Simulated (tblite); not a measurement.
# CH5BBr− (SMILES C[BH2-]Br): levels of theory compared

Aim: a comparison of 3 runs (GFN1-xTB, GFN2-xTB, IPEA1-xTB) of CH5BBr−. 

Program for the calculation: tblite 0.8.0.

7 further runs of the same task are left out: 7 set aside as unsound or not needed.

### 1 The molecule

The species is CH5BBr− (8 atoms), meant as a singlet with charge -1. SMILES: `C[BH2-]Br`. The C1–H5 distance was set to 1.424 Å, away from the relaxed value.

Bond lengths: C1–B2 1.631 Å, B2–Br3 2.051 Å, C1–H4 1.095 Å, C1–H6 1.094 Å, B2–H7 1.212 Å, B2–H8 1.212 Å. Angles: C1–B2–Br3 108.3°, C1–B2–H7 112.1°, C1–B2–H8 112.3°, Br3–B2–H7 106.2°, Br3–B2–H8 106.3°, B2–C1–H4 112.6°, B2–C1–H6 112.5°, H7–B2–H8 111.1°, H4–C1–H6 106.9°. A long bond or contact: C1–H5 1.424 Å.

### 2 Energy and gradient at GFN1-xTB (run 1)

input.xyz reads:

```xyz
8

C     -0.255520     0.719047    -0.075128
B      0.645420    -0.616403     0.179462
Br     2.539490    -0.027533     0.702382
H     -0.323970     1.354947     0.813312
H     -1.586600     0.366020    -0.437190
H      0.139600     1.342067    -0.883508
H      0.229540    -1.277263     1.105992
H      0.762240    -1.290613    -0.820468
```

calc.py reads:

```python
"""GFN1-xTB energy and gradient with ASE"""
import json
import numpy as np
from ase.io import read
from tblite.ase import TBLite
from ase.units import kcal, mol as mol_
from ase.units import Debye

molecule = read("input.xyz")
start = molecule.get_positions()

molecule.calc = TBLite(method="GFN1-xTB", charge=-1, accuracy=0.1, verbosity=0)
print(f"E: {molecule.get_potential_energy() / (kcal / mol_):.6f} kcal/mol")
print(f"Dipole: {np.linalg.norm(molecule.get_dipole_moment()) / Debye:.4f} D")
for a, q in zip(molecule, molecule.get_charges()):
    print(f"{a.symbol}{a.index + 1} {q:+.4f}")
print("Forces (eV/angstrom):")
for a, F in zip(molecule, molecule.get_forces()):
    print(f"{a.symbol:<2} {F[0]:11.6f} {F[1]:11.6f} {F[2]:11.6f}")
json.dump(dict(energy=molecule.get_potential_energy(), forces=molecule.get_forces().tolist(), dipole=molecule.get_dipole_moment().tolist(), charges=molecule.get_charges().tolist(),
               symbols=molecule.get_chemical_symbols(), start=start.tolist(), final=molecule.positions.tolist()), open("results.json", "w"))
```

Run with:

```
$ python calc.py
```

The program printed:

```text
E: -6456.772209 kcal/mol
Dipole: 5.4346 D
C1 -0.1092
B2 -0.0361
Br3 -0.3090
H4 -0.0363
H5 -0.1051
H6 -0.0363
H7 -0.1841
H8 -0.1839
Forces (eV/angstrom):
C    -3.228260   -1.035273   -0.886526
B    -0.378085   -0.100338   -0.083579
Br    0.730170    0.408832    0.194818
H    -0.274968   -0.106017   -0.047473
H     3.880876    1.212222    1.056506
H    -0.258432   -0.092997   -0.104019
H    -0.278888   -0.149387    0.090241
H    -0.192413   -0.137042   -0.219969
```

Wall time 0.94 s (1 thread of Intel Xeon at 2.70GHz, shared host).

### 3 Energy and gradient at GFN2-xTB (run 2)

script.py reads:

```python
import json
import numpy as np
from tblite.interface import Calculator

symbols = ["C", "B", "Br", "H", "H", "H", "H", "H"]
numbers = np.array([6, 5, 35, 1, 1, 1, 1, 1])
positions = np.array([
    [-0.255520, 0.719047, -0.075128],
    [0.645420, -0.616403, 0.179462],
    [2.539490, -0.027533, 0.702382],
    [-0.323970, 1.354947, 0.813312],
    [-1.586600, 0.366020, -0.437190],
    [0.139600, 1.342067, -0.883508],
    [0.229540, -1.277263, 1.105992],
    [0.762240, -1.290613, -0.820468],
]) / 0.529177210903

calculator = Calculator("GFN2-xTB", numbers, positions, charge=-1, uhf=0)
calculator.set("accuracy", 0.1)
result = calculator.singlepoint()

print(f"E(total): {result.get('energy') * 27.211386:.8f} eV")
eps = np.atleast_2d(result.get("orbital-energies")) * 27.211386
occ = np.atleast_2d(result.get("orbital-occupations"))
filled = occ.sum(axis=0) if eps.shape[0] == 1 else occ[0]
homo = np.nonzero(filled > 0.5)[0].max()
print(f"HOMO {eps[0, homo]:.4f} eV")
if homo + 1 < eps.shape[1]:
    print(f"LUMO {eps[0, homo + 1]:.4f} eV, gap {eps[0, homo + 1] - eps[0, homo]:.4f} eV")
mu = result.get("dipole") * 2.541746
print(f"Dipole moment: {np.linalg.norm(mu):.4f} D, components " + " ".join(f"{c:.4f}" for c in mu))
q = result.get("charges")
g = result.get("gradient")
print("atom     charge      dE/dx        dE/dy        dE/dz   (Eh/bohr)")
for i, s in enumerate(symbols):
    print(f"{s:<2}{i + 1:<3} {q[i]:9.4f} {g[i, 0]:12.7f} {g[i, 1]:12.7f} {g[i, 2]:12.7f}")
print(f"gradient norm {np.linalg.norm(g):.6f} Eh/bohr")
out = {k: np.asarray(result.get(k)).tolist() for k in ("energy", "gradient", "charges", "dipole", "orbital-energies", "orbital-occupations")}
out.update(symbols=symbols, positions=(positions * 0.529177210903).tolist())
json.dump(out, open("results.json", "w"))
```

Run with:

```
$ python script.py
```

The program printed:

```text
------------------------------------------------------------
  cycle        total energy    energy error   density error
------------------------------------------------------------
      1     -10.08084773576  -1.0141743E+01   2.6981083E-01
      2     -10.22741162528  -1.4656389E-01   1.9550882E-01
      3     -10.23653929410  -9.1276688E-03   9.9936536E-02
      4     -10.23632567459   2.1361951E-04   6.1188644E-02
      5     -10.24908270767  -1.2757033E-02   3.4618191E-02
      6     -10.24687642980   2.2062779E-03   2.4717155E-02
      7     -10.24849700321  -1.6205734E-03   1.9996885E-02
      8     -10.25088883430  -2.3918311E-03   2.9243818E-03
      9     -10.25084115739   4.7676905E-05   3.2120850E-03
     10     -10.25090820631  -6.7048919E-05   7.0405367E-04
     11     -10.25091223415  -4.0278350E-06   1.3457703E-04
     12     -10.25091203368   2.0046681E-07   1.8527890E-04
     13     -10.25091232408  -2.9039950E-07   1.7207957E-05
     14     -10.25091231336   1.0720566E-08   3.5311921E-05
     15     -10.25091232439  -1.1030167E-08   2.3881016E-06
     16     -10.25091232442  -3.3795189E-11   1.0814132E-06
------------------------------------------------------------

 total:                                   0.003 sec
E(total): -278.94153211 eV
HOMO -5.3222 eV
LUMO 0.9629 eV, gap 6.2851 eV
Dipole moment: 9.3447 D, components -8.9693 0.8216 -2.4899
atom     charge      dE/dx        dE/dy        dE/dz   (Eh/bohr)
C 1     -0.1001    0.0443213    0.0149021    0.0122074
B 2      0.2917    0.0052310    0.0035891    0.0010067
Br3     -0.5064    0.0030025   -0.0014902    0.0009521
H 4     -0.0220    0.0072578    0.0025069    0.0027409
H 5     -0.1562   -0.0659941   -0.0205846   -0.0179682
H 6     -0.0223    0.0075883    0.0022480    0.0014178
H 7     -0.2424   -0.0007885   -0.0004452    0.0001713
H 8     -0.2423   -0.0006183   -0.0007261   -0.0005280
gradient norm 0.087315 Eh/bohr
```

Wall time 0.17 s (1 thread of Intel Xeon at 2.70GHz, shared host).

### 4 Energy and forces at IPEA1-xTB (run 3)

script.py: that of step 3 with these lines changed.

```diff
@@ -15,9 +15,11 @@
     [0.762240, -1.290613, -0.820468],
-]) / 0.529177210903
+]) / 0.52917721  # angstrom to bohr
 
-calculator = Calculator("GFN2-xTB", numbers, positions, charge=-1, uhf=0)
-calculator.set("accuracy", 0.1)
-result = calculator.singlepoint()
+tb = Calculator("IPEA1-xTB", numbers, positions, charge=-1, uhf=0)
+tb.set("verbosity", 0)
+tb.set("accuracy", 0.1)
+tb.add("spin-polarization", 1.0)
+result = tb.singlepoint()
 
-print(f"E(total): {result.get('energy') * 27.211386:.8f} eV")
+print(f"Energy: {result.get('energy') * 627.5095:.8f} kcal/mol")
 eps = np.atleast_2d(result.get("orbital-energies")) * 27.211386
```

Run with:

```
$ python script.py
```

The program printed:

```text
Energy: -6898.05534831 kcal/mol
HOMO -5.8841 eV
LUMO -1.4410 eV, gap 4.4431 eV
Dipole moment: 5.5102 D, components -4.9306 2.0407 -1.3740
atom     charge      dE/dx        dE/dy        dE/dz   (Eh/bohr)
C 1     -0.0840    0.0884360    0.0296699    0.0242376
B 2     -0.2549   -0.0065136    0.0129528   -0.0024268
Br3     -0.2345    0.0052750   -0.0022486    0.0016087
H 4     -0.0303    0.0100617   -0.0008994    0.0022521
H 5     -0.0853   -0.1105496   -0.0350448   -0.0300841
H 6     -0.0304    0.0097307   -0.0012496    0.0033654
H 7     -0.1404    0.0010281   -0.0013970    0.0032409
H 8     -0.1401    0.0025318   -0.0017833   -0.0021937
gradient norm 0.155362 Eh/bohr
```

It took 0.17 s on 1 thread of Intel Xeon at 2.70GHz, shared host.

### 5 Overview of the runs

```
run      level  spin polarization  energy (Eh)  largest force (eV/Å)  wall time
  1   GFN1-xTB                  –   -10.289521                 4.201     0.94 s
  2   GFN2-xTB                  –   -10.250912                 3.673     0.17 s
  3  IPEA1-xTB                  1   -10.992750                 6.161     0.17 s
```

### 6 What came out

| quantity | value |
| --- | --- |
| run 3: total energy | -10.99275 Eh |
| run 3: HOMO energy | -5.88 eV |
| run 3: LUMO energy | -1.44 eV |
| run 3: HOMO–LUMO gap | 4.44 eV |
| run 3: largest force on an atom | 6.161 eV/Å |

**Reading.** Force-field and semi-empirical energies have zeros of their own, so their totals don't compare. All runs together took 1.3 s, the longest 0.94 s.
